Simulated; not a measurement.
# Sn3F2: a trial structure relaxed, part 2 of 3

Where does Sn3F2 go from the start given, anti-A-type sesquioxide type (P-3m1, No. 164)?

DFT PBE, scalar-relativistic, plane waves, PAW. The steps go on from the part before.

## Step 3: A loose first relaxation

input.yaml reads:

```yaml
crystal:
  lattice:
    - [4.1484759388, 0.0, 0.0]
    - [-2.0742379694, 3.59268555, 0.0]
    - [0.0, 0.0, 6.4543546967]
  atoms:
    - { symbol: Sn, position: [0.0, 0.0, 0.0] }
    - { symbol: Sn, position: [0.3333333333, 0.6666666667, 0.645] }
    - { symbol: Sn, position: [0.6666666667, 0.3333333333, 0.355] }
    - { symbol: F, position: [0.3333333333, 0.6666666667, 0.245] }
    - { symbol: F, position: [0.6666666667, 0.3333333333, 0.755] }
basis:
  ecutwfc: 420
kpoints:
  mp_grid: { grid: [6, 6, 4] }
hamiltonian:
  xc: pbe
scf:
  occupations: { method: gaussian, width: 0.1 }
  lower_state_search: "off"
output:
  forces: true
  stress: true
  eigenvalues: true
relax:
  adjacent_minimum: "off"
  f_tol: 0.04
  max_steps: 70
  cell: { stress_tol: 0.4 }
```

Run with:

```
$ dft run input.yaml --threads 1 --pin off --max-ram 2560MiB --backend cpu --events-out ev --progress --plain --runs-dir out
```

Output:

```text
Warning: RAYON_NUM_THREADS=1 ignored (pool sized by the plan → 1); use --threads N
Engine: dft, x86_64-unknown-linux-gnu
Pseudopotentials: kind: paw
Pseudopotential: Sn, paw, valence charge 14, recommended cutoff 420 eV (normal), Sn.paw
Pseudopotential: F, paw, valence charge 7, recommended cutoff 420 eV (normal), F.paw
Functional definition: PBE
  parameter kappa = 0.804
  parameter beta = 0.06672455060314922
  exchange = pbe_x(kappa = kappa, mu = beta*pi^2/3)
  correlation = pbe_c(beta = beta)
Crystal: 5 atoms, lattice volume = 96.197 Å³
Basis set: ecut = 420 eV, 1863 PW (Γ), exchange–correlation on 60×60×90 points (8 copies of the dense FFT grid, shifted against one another)
Bands: 34, of which v1, the nominal top of the filled ones, is band 28 counted from 1 (27 counted from 0)
Symmetry: 12 space group operations
Space group: P-3m1 (ITA 164), of the structure as read, at distance tolerance 4.6e-5 Å
k-points: 24 of 144
Non-local potential: Sn, projectors of the file, l = 0: 2, l = 1: 2, l = 2: 2, l = 3: 2
Non-local potential: F, projectors of the file, l = 0: 2, l = 1: 2, l = 2: 1
PAW form: soft (Blöchl's): semilocal exchange-correlation on the pseudo side does not see the compensation charge
PAW one-centre angular grid: Sn, 590 points (default); XC on 64 Gauss nodes
PAW one-centre angular grid: F, 110 points (default); XC on 64 Gauss nodes
Initial density: superposition of atomic densities (neutral atoms: chi_scale 0, normalization atom), corrected by the library's trained network
Initial wavefunctions: pseudopotential atomic-orbital guess
Functional: x = pbe(κ = 0.804, μ = 0.2195149727645171), c = pbe(β = 0.06672455060314922)
SCF iter   1: F=—  HF=-19686.998095 eV  |F-HF|=—  |Δ(HF+E_count)|=         —  Δρ=4.35e-3  dr2=2.30e-2  ethr=1.77e-3  ⟨swp⟩=7.1  Hψ=3531  notcnv=0  defer=1
preconditioner: auto → Kerker (q_TF=auto, 2.493 Å⁻¹)  [metal: Δε(μ)=0.031 eV  Ē_g=18.221 eV  σ=0.100 eV  W_gap=0.18  n_scr=22 (ndim 8)  ℏωp=28.3 eV  f_vac=0.000  D(μ)=2.72/eV (n_scr^D=22)]
SCF iter   2: F=—  HF=-19686.995452 eV  |F-HF|=—  |Δ(HF+E_count)|=   2.64e-3  Δρ=1.93e-3  dr2=6.36e-3  ethr=4.11e-5  ⟨swp⟩=2.0  Hψ=1209  notcnv=0  defer=1
SCF iter   3: F=—  HF=-19686.994983 eV  |F-HF|=—  |Δ(HF+E_count)|=   4.68e-4  Δρ=1.05e-3  dr2=2.06e-3  ethr=1.14e-5  ⟨swp⟩=1.2  Hψ=785  notcnv=0  defer=1
SCF iter   4: F=—  HF=-19686.994719 eV  |F-HF|=—  |Δ(HF+E_count)|=   2.64e-4  Δρ=2.69e-4  dr2=1.10e-4  ethr=3.68e-6  ⟨swp⟩=2.4  Hψ=1001  notcnv=0  defer=1
SCF iter   5: F=—  HF=-19686.994725 eV  |F-HF|=—  |Δ(HF+E_count)|=   5.63e-6  Δρ=9.14e-5  dr2=1.85e-5  ethr=1.96e-7  ⟨swp⟩=2.2  Hψ=1023  notcnv=0  defer=1
SCF iter   6: F=—  HF=-19686.994737 eV  |F-HF|=—  |Δ(HF+E_count)|=   1.21e-5  Δρ=2.67e-5  dr2=1.22e-6  ethr=3.30e-8  ⟨swp⟩=2.9  Hψ=1405  notcnv=0  defer=1
SCF iter   7: F=-19686.994737 eV  HF=-19686.994737 eV  |F-HF|=2.78e-8  |Δ(HF+E_count)|=   2.24e-8  Δρ=6.39e-6  dr2=7.47e-8  ethr=1.79e-10  ⟨swp⟩=8.2  Hψ=3785  notcnv=0
SCF 1 converged in 7 iterations: F = -19686.994737 eV  dr2 = 7.47e-8
relax step   1: F+E_penalty+E_count = -19686.99473673 eV  Δ(F+E_penalty+E_count) = +0.000e0 eV  max|allowed force component| = 1.184e0 eV/Å  Δτ_max = 0.0000 Å  P = +10.181 GPa  Ω = 96.197 Å³  (7 SCF iters, dr2 threshold 1.00e-7 eV, accepted)
Crystal: 5 atoms, lattice volume = 108.330 Å³
Basis set: ecut = 420 eV, 2117 PW (Γ), exchange–correlation on 60×60×90 points (8 copies of the dense FFT grid, shifted against one another)
Initial density: handed on by an earlier stage of this run
Initial wavefunctions: those handed on with the density
iter 1 solved again at ethr=7.07e-4 eV; its pass at ethr=3.10e-3 eV (dr2=3.96e-1 eV) is discarded
SCF iter   1: F=—  HF=-19687.768699 eV  |F-HF|=—  |Δ(HF+E_count)|=         —  Δρ=1.64e-2  dr2=3.91e-1  ethr=7.07e-4  ⟨swp⟩=1.0  Hψ=4643  notcnv=0
preconditioner: auto → Kerker (q_TF=auto, 2.444 Å⁻¹)  [metal: Δε(μ)=0.059 eV  Ē_g=17.809 eV  σ=0.100 eV  W_gap=0.30  n_scr=22 (ndim 8)  ℏωp=26.7 eV  f_vac=0.000  D(μ)=2.10/eV (n_scr^D=10)]
SCF iter   2: F=—  HF=-19687.680273 eV  |F-HF|=—  |Δ(HF+E_count)|=   8.84e-2  Δρ=8.88e-3  dr2=9.65e-2  ethr=6.98e-4  ⟨swp⟩=2.0  Hψ=1130  notcnv=0
SCF iter   3: F=—  HF=-19687.656080 eV  |F-HF|=—  |Δ(HF+E_count)|=   2.42e-2  Δρ=3.54e-3  dr2=3.52e-2  ethr=1.72e-4  ⟨swp⟩=2.6  Hψ=1503  notcnv=0  defer=7
SCF iter   4: F=—  HF=-19687.647490 eV  |F-HF|=—  |Δ(HF+E_count)|=   8.59e-3  Δρ=1.48e-3  dr2=4.35e-3  ethr=6.29e-5  ⟨swp⟩=2.0  Hψ=932  notcnv=0  defer=7
SCF iter   5: F=—  HF=-19687.646887 eV  |F-HF|=—  |Δ(HF+E_count)|=   6.03e-4  Δρ=4.72e-4  dr2=4.18e-4  ethr=7.76e-6  ⟨swp⟩=2.3  Hψ=1138  notcnv=0  defer=7
SCF iter   6: F=—  HF=-19687.646664 eV  |F-HF|=—  |Δ(HF+E_count)|=   2.23e-4  Δρ=1.66e-4  dr2=7.72e-5  ethr=7.46e-7  ⟨swp⟩=2.7  Hψ=1337  notcnv=0  defer=7
SCF iter   7: F=—  HF=-19687.646666 eV  |F-HF|=—  |Δ(HF+E_count)|=   1.77e-6  Δρ=5.62e-5  dr2=6.40e-6  ethr=1.38e-7  ⟨swp⟩=2.1  Hψ=973  notcnv=0  defer=7
SCF iter   8: F=-19687.646667 eV  HF=-19687.646667 eV  |F-HF|=2.12e-8  |Δ(HF+E_count)|=   1.23e-6  Δρ=1.36e-5  dr2=2.18e-7  ethr=8.93e-10  ⟨swp⟩=9.0  Hψ=4214  notcnv=0
SCF 2 converged in 8 iterations: F = -19687.646667 eV  dr2 = 2.18e-7
relax step   2: F+E_penalty+E_count = -19687.64666685 eV  Δ(F+E_penalty+E_count) = -6.519e-1 eV  max|allowed force component| = 3.263e-1 eV/Å  Δτ_max = 0.1544 Å  P = +0.337 GPa  Ω = 108.330 Å³  energy of the carried Pulay correction = -1.980e-2 eV  (8 SCF iters, dr2 threshold 5.00e-7 eV, accepted)
Crystal: 5 atoms, lattice volume = 110.205 Å³
Basis set: ecut = 420 eV, 2165 PW (Γ), exchange–correlation on 60×60×90 points (8 copies of the dense FFT grid, shifted against one another)
iter 1 solved again at ethr=2.06e-5 eV; its pass at ethr=3.10e-3 eV (dr2=1.15e-2 eV) is discarded
SCF iter   1: F=—  HF=-19687.707466 eV  |F-HF|=—  |Δ(HF+E_count)|=         —  Δρ=3.61e-3  dr2=1.16e-2  ethr=2.06e-5  ⟨swp⟩=1.5  Hψ=4585  notcnv=0
preconditioner: auto → Kerker (q_TF=auto, 2.437 Å⁻¹)  [metal: Δε(μ)=0.043 eV  Ē_g=17.707 eV  σ=0.100 eV  W_gap=0.24  n_scr=22 (ndim 8)  ℏωp=26.5 eV  f_vac=0.000  D(μ)=2.08/eV (n_scr^D=10)]
SCF iter   2: F=—  HF=-19687.704669 eV  |F-HF|=—  |Δ(HF+E_count)|=   2.80e-3  Δρ=1.80e-3  dr2=3.29e-3  ethr=2.06e-5  ⟨swp⟩=2.0  Hψ=940  notcnv=0
SCF iter   3: F=—  HF=-19687.703837 eV  |F-HF|=—  |Δ(HF+E_count)|=   8.32e-4  Δρ=7.79e-4  dr2=8.64e-4  ethr=5.87e-6  ⟨swp⟩=2.0  Hψ=1448  notcnv=0
SCF iter   4: F=—  HF=-19687.703654 eV  |F-HF|=—  |Δ(HF+E_count)|=   1.83e-4  Δρ=2.62e-4  dr2=9.74e-5  ethr=1.54e-6  ⟨swp⟩=2.0  Hψ=1026  notcnv=0
SCF iter   5: F=—  HF=-19687.703526 eV  |F-HF|=—  |Δ(HF+E_count)|=   1.28e-4  Δρ=5.96e-5  dr2=4.18e-6  ethr=1.74e-7  ⟨swp⟩=2.1  Hψ=976  notcnv=0
SCF iter   6: F=-19687.703527 eV  HF=-19687.703527 eV  |F-HF|=1.13e-8  |Δ(HF+E_count)|=   1.17e-6  Δρ=1.60e-5  dr2=3.12e-7  ethr=8.93e-10  ⟨swp⟩=4.8  Hψ=4080  notcnv=0
SCF 3 converged in 6 iterations: F = -19687.703527 eV  dr2 = 3.12e-7
relax step   3: F+E_penalty+E_count = -19687.70352691 eV  Δ(F+E_penalty+E_count) = -5.686e-2 eV  max|allowed force component| = 2.306e-1 eV/Å  Δτ_max = 0.0231 Å  P = -0.611 GPa  Ω = 110.205 Å³  energy of the carried Pulay correction = -2.266e-2 eV  (6 SCF iters, dr2 threshold 5.00e-7 eV, accepted)
[... from here on, the SCF cycles and remarks between the steps are left out ...]
relax step   4: F+E_penalty+E_count = -19687.76287156 eV  Δ(F+E_penalty+E_count) = -5.934e-2 eV  max|allowed force component| = 8.685e-2 eV/Å  Δτ_max = 0.0567 Å  P = +0.415 GPa  Ω = 108.752 Å³  energy of the carried Pulay correction = -2.045e-2 eV  (8 SCF iters, dr2 threshold 5.00e-7 eV, accepted)
relax step   5: F+E_penalty+E_count = -19687.76951012 eV  Δ(F+E_penalty+E_count) = -6.639e-3 eV  max|allowed force component| = 4.988e-2 eV/Å  Δτ_max = 0.0307 Å  P = -0.011 GPa  Ω = 109.452 Å³  energy of the carried Pulay correction = -2.152e-2 eV  (7 SCF iters, dr2 threshold 5.00e-7 eV, accepted)
relax step   6: F+E_penalty+E_count = -19687.77151183 eV  Δ(F+E_penalty+E_count) = -2.002e-3 eV  max|allowed force component| = 5.913e-2 eV/Å  Δτ_max = 0.0154 Å  P = +0.016 GPa  Ω = 109.593 Å³  energy of the carried Pulay correction = -2.173e-2 eV  (8 SCF iters, dr2 threshold 1.55e-7 eV, accepted)
relax step   7: F+E_penalty+E_count = -19687.79442875 eV  Δ(F+E_penalty+E_count) = -2.292e-2 eV  max|allowed force component| = 9.960e-2 eV/Å  Δτ_max = 0.0905 Å  P = +0.256 GPa  Ω = 110.339 Å³  energy of the carried Pulay correction = -2.286e-2 eV  (9 SCF iters, dr2 threshold 2.18e-7 eV, accepted)
relax step   8: F+E_penalty+E_count = -19687.85106107 eV  Δ(F+E_penalty+E_count) = -5.663e-2 eV  max|allowed force component| = 1.601e-1 eV/Å  Δτ_max = 0.1946 Å  P = +0.587 GPa  Ω = 112.190 Å³  energy of the carried Pulay correction = -2.562e-2 eV  (9 SCF iters, dr2 threshold 5.00e-7 eV, accepted)
relax step   9: F+E_penalty+E_count = -19688.04716304 eV  Δ(F+E_penalty+E_count) = -1.961e-1 eV  max|allowed force component| = 4.202e-1 eV/Å  Δτ_max = 0.1950 Å  P = -0.126 GPa  Ω = 114.560 Å³  energy of the carried Pulay correction = -2.909e-2 eV  (8 SCF iters, dr2 threshold 5.00e-7 eV, accepted)
relax step  10: F+E_penalty+E_count = -19688.34179968 eV  Δ(F+E_penalty+E_count) = -2.946e-1 eV  max|allowed force component| = 4.392e-1 eV/Å  Δτ_max = 0.1946 Å  P = -1.391 GPa  Ω = 116.133 Å³  energy of the carried Pulay correction = -3.135e-2 eV  (9 SCF iters, dr2 threshold 5.00e-7 eV, accepted)
relax step  11: F+E_penalty+E_count = -19688.53124154 eV  Δ(F+E_penalty+E_count) = -1.894e-1 eV  max|allowed force component| = 3.852e-1 eV/Å  Δτ_max = 0.1952 Å  P = -1.920 GPa  Ω = 114.699 Å³  energy of the carried Pulay correction = -2.929e-2 eV  (9 SCF iters, dr2 threshold 5.00e-7 eV, accepted)
relax step  12: F+E_penalty+E_count = -19688.75862110 eV  Δ(F+E_penalty+E_count) = -2.274e-1 eV  max|allowed force component| = 3.308e-1 eV/Å  Δτ_max = 0.1958 Å  P = -0.695 GPa  Ω = 110.845 Å³  energy of the carried Pulay correction = -2.362e-2 eV  (9 SCF iters, dr2 threshold 5.00e-7 eV, accepted)
relax step  13: F+E_penalty+E_count = -19688.82293235 eV  Δ(F+E_penalty+E_count) = -6.431e-2 eV  max|allowed force component| = 3.847e-1 eV/Å  Δτ_max = 0.1949 Å  P = +1.009 GPa  Ω = 108.496 Å³  energy of the carried Pulay correction = -2.006e-2 eV  (9 SCF iters, dr2 threshold 5.00e-7 eV, accepted)
relax step  14: F+E_penalty+E_count = -19688.84117443 eV  Δ(F+E_penalty+E_count) = -1.824e-2 eV  max|allowed force component| = 1.608e-1 eV/Å  Δτ_max = 0.0451 Å  P = -0.660 GPa  Ω = 109.785 Å³  energy of the carried Pulay correction = -2.202e-2 eV  (8 SCF iters, dr2 threshold 5.00e-7 eV, accepted)
relax step  15: F+E_penalty+E_count = -19688.92906739 eV  Δ(F+E_penalty+E_count) = -8.789e-2 eV  max|allowed force component| = 1.227e-1 eV/Å  Δτ_max = 0.0321 Å  P = +0.837 GPa  Ω = 108.380 Å³  energy of the carried Pulay correction = -1.988e-2 eV  (7 SCF iters, dr2 threshold 5.00e-7 eV, accepted)
relax step  16: F+E_penalty+E_count = -19689.04023921 eV  Δ(F+E_penalty+E_count) = -1.112e-1 eV  max|allowed force component| = 3.436e-1 eV/Å  Δτ_max = 0.0486 Å  P = +1.287 GPa  Ω = 109.196 Å³  energy of the carried Pulay correction = -2.113e-2 eV  (7 SCF iters, dr2 threshold 5.00e-7 eV, accepted)
relax step  17: F+E_penalty+E_count = -19689.17454847 eV  Δ(F+E_penalty+E_count) = -1.343e-1 eV  max|allowed force component| = 3.242e-1 eV/Å  Δτ_max = 0.0782 Å  P = +1.592 GPa  Ω = 109.832 Å³  energy of the carried Pulay correction = -2.209e-2 eV  (7 SCF iters, dr2 threshold 5.00e-7 eV, accepted)
relax step  18: F+E_penalty+E_count = -19689.25865152 eV  Δ(F+E_penalty+E_count) = -8.410e-2 eV  max|allowed force component| = 2.344e-1 eV/Å  Δτ_max = 0.0886 Å  P = -0.382 GPa  Ω = 111.629 Å³  energy of the carried Pulay correction = -2.479e-2 eV  (7 SCF iters, dr2 threshold 5.00e-7 eV, accepted)
relax step  19: F+E_penalty+E_count = -19689.24085902 eV  Δ(F+E_penalty+E_count) = +1.779e-2 eV  max|allowed force component| = 4.434e-1 eV/Å  Δτ_max = 0.0203 Å  P = +0.857 GPa  Ω = 110.824 Å³  energy of the carried Pulay correction = -2.359e-2 eV  (6 SCF iters, dr2 threshold 5.00e-7 eV, rejected (line search))
relax step  20: F+E_penalty+E_count = -19689.26320561 eV  Δ(F+E_penalty+E_count) = -4.554e-3 eV  max|allowed force component| = 1.132e-2 eV/Å  Δτ_max = 0.0077 Å  P = +0.027 GPa  Ω = 111.307 Å³  energy of the carried Pulay correction = -2.431e-2 eV  (7 SCF iters, accepted)
relax step  21: F+E_penalty+E_count = -19689.41701117 eV  Δ(F+E_penalty+E_count) = -1.538e-1 eV  max|allowed force component| = 1.456e-2 eV/Å  Δτ_max = 0.0000 Å  P = +1.823 GPa  Ω = 111.307 Å³  stress off target by 2.57e0 GPa  SCF on the basis re-selected at this cell (its energy is not comparable with the rows above)  (6 SCF iters)
relax step  22: F+E_penalty+E_count = -19689.46024646 eV  Δ(F+E_penalty+E_count) = -4.324e-2 eV  max|allowed force component| = 2.968e-2 eV/Å  Δτ_max = 0.0181 Å  P = +0.494 GPa  Ω = 114.952 Å³  energy of the carried Pulay correction = -6.997e-3 eV  (6 SCF iters, dr2 threshold 5.00e-7 eV, accepted)
relax step  23: F+E_penalty+E_count = -19689.46506639 eV  Δ(F+E_penalty+E_count) = -4.820e-3 eV  max|allowed force component| = 1.753e-2 eV/Å  Δτ_max = 0.0196 Å  P = +0.104 GPa  Ω = 116.028 Å³  energy of the carried Pulay correction = -9.597e-3 eV  (6 SCF iters, dr2 threshold 5.00e-7 eV, accepted)
Basis set: ecut = 420 eV, 2251 PW (Γ), exchange–correlation on 72×72×80 points (8 copies of the dense FFT grid, shifted against one another)
iter 1 solved again at ethr=1.07e-7 eV; its pass at ethr=3.10e-3 eV (dr2=5.98e-5 eV) is discarded
SCF iter   1: F=—  HF=-19689.479692 eV  |F-HF|=—  |Δ(HF+E_count)|=         —  Δρ=5.05e-4  dr2=4.51e-5  ethr=1.07e-7  ⟨swp⟩=3.7  Hψ=5953  notcnv=0
preconditioner: auto → LDOS  [metal: Δε(μ)=0.098 eV  Ē_g=18.330 eV  σ=0.100 eV  W_gap=0.45  n_scr=22 (ndim 8)  ℏωp=25.8 eV  f_vac=0.067  D(μ)=2.07/eV (n_scr^D=8)  β→1.0]
SCF iter   2: F=—  HF=-19689.479815 eV  |F-HF|=—  |Δ(HF+E_count)|=   1.23e-4  Δρ=2.73e-4  dr2=4.72e-5  ethr=8.05e-8  ⟨swp⟩=2.0  Hψ=1485  notcnv=0
SCF iter   3: F=—  HF=-19689.479804 eV  |F-HF|=—  |Δ(HF+E_count)|=   1.12e-5  Δρ=6.08e-5  dr2=1.85e-6  ethr=8.05e-8  ⟨swp⟩=2.0  Hψ=1470  notcnv=0
SCF iter   4: F=—  HF=-19689.479799 eV  |F-HF|=—  |Δ(HF+E_count)|=   5.08e-6  Δρ=7.79e-6  dr2=4.65e-8  ethr=3.31e-9  ⟨swp⟩=2.0  Hψ=1463  notcnv=0
SCF iter   5: F=-19689.479799 eV  HF=-19689.479799 eV  |F-HF|=1.22e-9  |Δ(HF+E_count)|=   2.92e-9  Δρ=1.30e-6  dr2=1.04e-9  ethr=5.71e-12  ⟨swp⟩=4.5  Hψ=4006  notcnv=0
SCF 24 converged in 5 iterations: F = -19689.479799 eV  dr2 = 1.04e-9
relax step  24: F+E_penalty+E_count = -19689.47979888 eV  Δ(F+E_penalty+E_count) = -1.473e-2 eV  max|allowed force component| = 1.582e-2 eV/Å  Δτ_max = 0.0000 Å  P = +0.190 GPa  Ω = 116.028 Å³  stress off target by 2.26e-1 GPa  SCF on the basis re-selected at this cell (its energy is not comparable with the rows above)  (5 SCF iters)
basis re-selected at this cell: Δ(F+E_penalty+E_count) = -1.473e-2 eV, ΔP = +0.086 GPa vs the last step (what re-selecting the basis moved, of the pressure what is left beyond the Pulay correction that the steps carried, after the strain that the cell walked since its last selection, with what the two solves' SCF thresholds leave and, on support functions, any second-order correction that the steps lacked; it is no measure of the basis error at this ecutwfc). The dense FFT grid was sized anew with the basis: this SCF ran on 36×36×40 points, the steps before it on 32×32×45, so part of this shift can come from that change (see relax.cell in the input reference). This SCF's stress stands 2.26e-1 GPa from its target on what of the cell is left free (relax.cell.stress_tol is 4.00e-1 GPa) and its largest allowed force component is 1.58e-2 eV/Å (relax.f_tol is 4.00e-2 eV/Å): within both
SCF converged after 5 iterations
Free energy (F): -19689.479799 eV
Harris-Foulkes:  -19689.479799 eV  (|F-HF|=1.22e-9)
Internal energy: -19689.469456 eV  (E = F + TS)
E sigma→0 (E₀):  -19689.474628 eV
Entropy (-TS):   -0.010343 eV (-2.069 meV/atom)
Fermi energy:    7.670410 eV
--- Per-component energies (eV) ---
  E_band       = -421.978853
  E_kinetic    = 968.785166
  E_local      = -4233.293082  (includes V_loc(G=0)·N_el)
  E_nonlocal   = 49.489929
  E_hartree    = 2239.261733
  E_xc         = -1305.732109
  E_vxc        = -490.265998  (∫ρ·V_xc dr)
  E_paw        = -12808.261660  (= ΣΔE_a)
  E_vpaw       = -1195.222289  (= ΣTr[D̂ρ^β])
  E_aug_tail   = 0.004110  (compensation charges beyond the density's cutoff)
  E_ewald      = -4599.723543
  E_smearing   = -0.010343  (= −TS)
  E_closure    = -0.000000  (closes the sum)
  Σ components = -19689.479799   (vs F -19689.479799, Δ=0.00e0)
--- Forces (eV/Å), atoms counted from 1 ---
  atom   1  Sn    -0.00000000    -0.00000000     0.00000000
  atom   2  Sn     0.00000000    -0.00000000     0.01581710
  atom   3  Sn    -0.00000000     0.00000000    -0.01581710
  atom   4  F      0.00000000    -0.00000000    -0.01371406
  atom   5  F      0.00000000     0.00000000     0.01371406
  max |Σ_I F_I| component: 3.47e-18 eV/Å
--- Stress (GPa, compression-positive) ---
        0.226203       0.000000      -0.000000
        0.000000       0.226203      -0.000000
       -0.000000      -0.000000       0.118783
  P = ⅓ Tr σ = 0.1904 GPa (1.904 kbar)
--- Band table (eV; the first three rows and the last of 24) ---
  k-point 0: bands = ["-16.3391", "-16.1103", "-14.1851", "-14.1851", "-14.1498", "-14.1498", "-14.1368", "-14.1368", "-14.1121", "-14.1121", "-13.9124", "-13.7966", "-13.5878", "-13.5878", "-13.5764", "-13.5551", "-13.5551", "-2.0518", "-0.2772", "1.5094", "2.2562", "2.2562", "3.1958", "3.1958", "4.0869", "5.6752", "6.9532", "6.9532", "8.5526", "8.5526", "9.0023", "9.4614", "11.9090", "11.9090"]
  k-point 1: bands = ["-16.3356", "-16.1063", "-14.1808", "-14.1808", "-14.1515", "-14.1515", "-14.1399", "-14.1399", "-14.1122", "-14.1122", "-13.9216", "-13.7990", "-13.5875", "-13.5875", "-13.5760", "-13.5549", "-13.5549", "-2.2799", "0.2299", "1.5151", "2.2741", "2.2741", "3.2050", "3.2050", "3.5067", "6.0062", "6.9735", "6.9735", "8.3289", "8.3289", "8.9092", "10.0475", "12.1465", "12.1465"]
  k-point 2: bands = ["-16.3320", "-16.1022", "-14.1752", "-14.1752", "-14.1530", "-14.1530", "-14.1448", "-14.1448", "-14.1120", "-14.1120", "-13.9307", "-13.8016", "-13.5871", "-13.5871", "-13.5756", "-13.5547", "-13.5547", "-2.4498", "0.7471", "1.6232", "2.2923", "2.2923", "2.8316", "3.2142", "3.2142", "6.2676", "7.0041", "7.0041", "8.1146", "8.1146", "9.1035", "10.4254", "11.6010", "12.3647"]
  k-point 23: bands = ["-16.2165", "-16.2165", "-14.1585", "-14.1585", "-14.1565", "-14.1340", "-14.1308", "-14.1291", "-14.1291", "-14.1155", "-13.8775", "-13.8775", "-13.5938", "-13.5938", "-13.5664", "-13.5664", "-13.5632", "-0.3016", "-0.3016", "0.3624", "1.8094", "2.7410", "2.7410", "3.0334", "3.0334", "3.4602", "6.5817", "6.5817", "6.6444", "10.5773", "11.5213", "11.5213", "13.0241", "13.0241"]
--- Relaxed structure (22 steps of the walk, 21 accepted, 2 SCFs on fresh bases) ---
  F+E_penalty+E_count = -19689.47979888 eV   max|allowed force component| = 1.582e-2 eV/Å   (the final SCF, on the basis selected at the relaxed cell)
  cell:  # Å, volume = 116.0284 Å³
    - [4.789561335799251, 3.266438497419648e-33, -1.8599627551572112e-33]
    - [-2.3947806678996253, 4.147881789785882, -5.297834625999e-34]
    - [-2.893799921108063e-33, -2.622506178504182e-33, 5.840392261219415]
  atoms:
    - { symbol: Sn, position: [-2.062407443230507e-34, -1.7868990736749402e-35, -1.0750716733084043e-18] }
    - { symbol: Sn, position: [0.33333333333333326, 0.6666666666666665, 0.7761024834601501] }
    - { symbol: Sn, position: [0.6666666666666665, 0.33333333333333326, 0.22389751653984932] }
    - { symbol: F, position: [0.33333333333333326, 0.6666666666666665, 0.42142066333088507] }
    - { symbol: F, position: [0.6666666666666665, 0.33333333333333326, 0.5785793366691147] }
```

Run time: 89 s. Hardware: 1 thread of AMD EPYC 7B13 (Zen 3), shared host; peak memory 0.46 GiB.

Relaxation path:

```csv
step,energy from step 1 (eV/cell),largest force component (eV/Å),pressure (GPa),volume (Å³)
1,0.0000,1.1844,10.18,96.20
2,-0.6519,0.3263,0.34,108.33
3,-0.7088,0.2306,-0.61,110.20
4,-0.7681,0.0868,0.41,108.75
5,-0.7748,0.0499,-0.01,109.45
6,-0.7768,0.0591,0.02,109.59
7,-0.7997,0.0996,0.26,110.34
8,-0.8563,0.1601,0.59,112.19
9,-1.0524,0.4202,-0.13,114.56
10,-1.3471,0.4392,-1.39,116.13
11,-1.5365,0.3852,-1.92,114.70
12,-1.7639,0.3308,-0.69,110.84
13,-1.8282,0.3847,1.01,108.50
14,-1.8464,0.1608,-0.66,109.78
15,-1.9343,0.1227,0.84,108.38
16,-2.0455,0.3436,1.29,109.20
17,-2.1798,0.3242,1.59,109.83
18,-2.2639,0.2344,-0.38,111.63
19,-2.2461,0.4434,0.86,110.82
20,-2.2685,0.0113,0.03,111.31
21,-2.4223,0.0146,1.82,111.31
22,-2.4655,0.0297,0.49,114.95
23,-2.4703,0.0175,0.10,116.03
24,-2.4851,0.0158,0.19,116.03
```

Step 1 is the start. Steps 21, 24 each repeat the geometry before them on a plane-wave basis chosen anew, so the energy can jump there without any move. Step 19 was tried and not accepted.

|  | before | after | change |
| --- | --- | --- | --- |
| a (Å) | 4.148 | 4.790 | +15.5 % |
| b (Å) | 4.148 | 4.790 | +15.5 % |
| c (Å) | 6.454 | 5.840 | -9.5 % |
| volume (Å³/atom) | 19.24 | 23.21 | +20.6 % |
| shortest distance (Å) | 2.498 | 2.071 | -17.1 % |
| space group (0.01 Å) | P-3m1 | P-3m1 | same |

The end holds layers, chains or molecules that no bond joins, and this functional has no dispersion term, so the space between them comes out too large.

The run keeps the 12 symmetry operations of the start, so it could not have lowered the symmetry.

(Part 2 of 3 ends here.)
